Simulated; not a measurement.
# C3H8FGeP: single point in a Gaussian basis

Wanted for C3H8FGeP: a single point in a Gaussian basis.

Computed with the Python package of the program. Level of theory: wB97/cc-pVDZ.

### Step 1. The system

Bond lengths: F1–C2 1.383 Å, C2–C3 1.519 Å, C2–C4 1.517 Å, C3–C4 1.521 Å, C4–Ge5 1.952 Å, Ge5–P6 2.284 Å, C2–H7 1.111 Å, C3–H8 1.111 Å, C3–H9 1.111 Å, C4–H10 1.111 Å, Ge5–H11 1.550 Å, Ge5–H12 1.550 Å, P6–H13 1.453 Å, P6–H14 1.453 Å. Angles (14 of 27 angles, heavy atoms first): F1–C2–C3 113.2°, F1–C2–C4 113.6°, C3–C2–C4 60.1°, C2–C3–C4 59.9°, C2–C4–C3 60.0°, C2–C4–Ge5 114.0°, C3–C4–Ge5 114.0°, C4–Ge5–P6 109.1°, F1–C2–H7 120.7°, C3–C2–H7 116.1°, C4–C2–H7 118.5°, C2–C3–H8 113.9°, C2–C3–H9 114.4°, C4–C3–H8 116.0°.

The script holds or builds the structure itself.

### Step 2. Script

Input file energy_c3h8fgep.py:

```python
'''Single point of C3H8FGeP in a Gaussian basis.'''

import dft as az

SETTINGS = {
    'basis_set': 'cc-pVDZ',
}

geometry_ang = [
    ('F', [-3.0435, -0.6545, 0.1841]),
    ('C', [-1.7813, -0.4027, 0.6911]),
    ('C', [-1.3297, 1.0327, 0.4835]),
    ('C', [-0.7519, -0.0812, -0.3761]),
    ('Ge', [1.0718, -0.5889, 0.1005]),
    ('P', [2.5356, 0.8463, -0.9063]),
    ('H', [-1.4386, -0.8924, 1.6273]),
    ('H', [-0.669, 1.4174, 1.2892]),
    ('H', [-2.0706, 1.6763, -0.0365]),
    ('H', [-1.1131, -0.1069, -1.426]),
    ('H', [1.2578, -0.5184, 1.6379]),
    ('H', [1.3461, -2.0339, -0.3879]),
    ('H', [2.2982, 0.305, -2.2333]),
    ('H', [3.6884, 0.0013, -0.6474]),
]
system = az.Crystal.molecule()
for symbol, xyz in geometry_ang:
    system = system.atom(symbol, xyz)

base = (
    system.calculation()
    .basis(gaussian=SETTINGS['basis_set'])
    .functional(az.LibraryFunctional('wB97'))
)
result = base.run(threads=1, pin='off')
r = result.report

print(f'E = {r["free_energy_ev"]:.6f} eV = {r["free_energy_ev"] / 27.211386246:.7f} Ha')
print('converged:', r['converged'], ' doubts:', r['published_state_doubts'] or 'none')

state = r['mean_field']['state']
print(f'mean field: {state["energy"]["hartree"]:.7f} Ha, <S^2> = {abs(state["spin_squared"]):.4f}, stability: {state.get("stability", {}).get("kind")}')
```

### Step 3. Launch

Run with:

```
$ python energy_c3h8fgep.py
```

The program printed:

```text
E = -71766.494901 eV = -2637.3700425 Ha
converged: True  doubts: none
mean field: -2637.3700425 Ha, <S^2> = 0.0000, stability: minimum
```

Wall time 21 s (1 thread of Arm Neoverse V1, shared host); peak memory 0.41 GiB.

### Step 4. What the engine kept of the run

From the engine's report, whether the script printed it or not:

```
             item         value
SCF cycles in all            18
         orbitals           141
total energy (eV)  -71766.49490
```

### Step 5. The same input on the command line

The engine's input of that run, saved to a file, gives the whole log.

Input file input.yaml:

```yaml
crystal:
  periodic: [false, false, false]
  atoms:
    - { symbol: F, position_ang: [-3.0435, -0.6545, 0.1841] }
    - { symbol: C, position_ang: [-1.7813, -0.4027, 0.6911] }
    - { symbol: C, position_ang: [-1.3297, 1.0327, 0.4835] }
    - { symbol: C, position_ang: [-0.7519, -0.0812, -0.3761] }
    - { symbol: Ge, position_ang: [1.0718, -0.5889, 0.1005] }
    - { symbol: P, position_ang: [2.5356, 0.8463, -0.9063] }
    - { symbol: H, position_ang: [-1.4386, -0.8924, 1.6273] }
    - { symbol: H, position_ang: [-0.669, 1.4174, 1.2892] }
    - { symbol: H, position_ang: [-2.0706, 1.6763, -0.0365] }
    - { symbol: H, position_ang: [-1.1131, -0.1069, -1.426] }
    - { symbol: H, position_ang: [1.2578, -0.5184, 1.6379] }
    - { symbol: H, position_ang: [1.3461, -2.0339, -0.3879] }
    - { symbol: H, position_ang: [2.2982, 0.305, -2.2333] }
    - { symbol: H, position_ang: [3.6884, 0.0013, -0.6474] }
basis:
  gaussian: { orbitals: cc-pVDZ }
hamiltonian:
  xc: { name: wB97 }
```

Run with:

```
$ dft run input.yaml --threads 1 --pin off --max-ram 4096MiB --backend cpu --events-out ev --progress --plain --runs-dir out
```

The program printed, cut to the lines that bear on the results:

```text
Warning: RAYON_NUM_THREADS=1 ignored (pool sized by the plan → 1); use --threads N
[...]
Functional definition: wB97
[...]
      + integral(e_c_pw_opposite_spin*poly(b97_u_opposite, 1, cos1, cos2, cos3, cos4))
1777 factors; their error is unknown
524 factors; integrals over basis functions are off by at most 2.3e-5 eV
[...]
mean field -71766.49491141 eV, -2637.3700429170 hartree, gradient 2.4e-5 eV, S^2 0.000000; 0 other end points of the search recorded, 0 dependent functions left out
reference -71766.49490098 eV, -2637.3700425338 hartree; 41, 41 occupied and 100, 100 virtual orbitals, 1777 factors
Total energy: -71766.49490098 eV, -2637.3700425338 hartree
```

Run time: 21 s. Hardware: 1 thread of Arm Neoverse V1, shared host; peak memory 0.38 GiB.

Script and command line differ by 0.000 meV in the energy.

### Step 6. Results

| quantity | value |
| --- | --- |
| total energy | -71766.4949 eV |

What this shows: The run converged in 18 cycles with 141 orbitals. The geometry is a force-field or estimated start, not a minimum of this method, and the basis set is short of its limit.
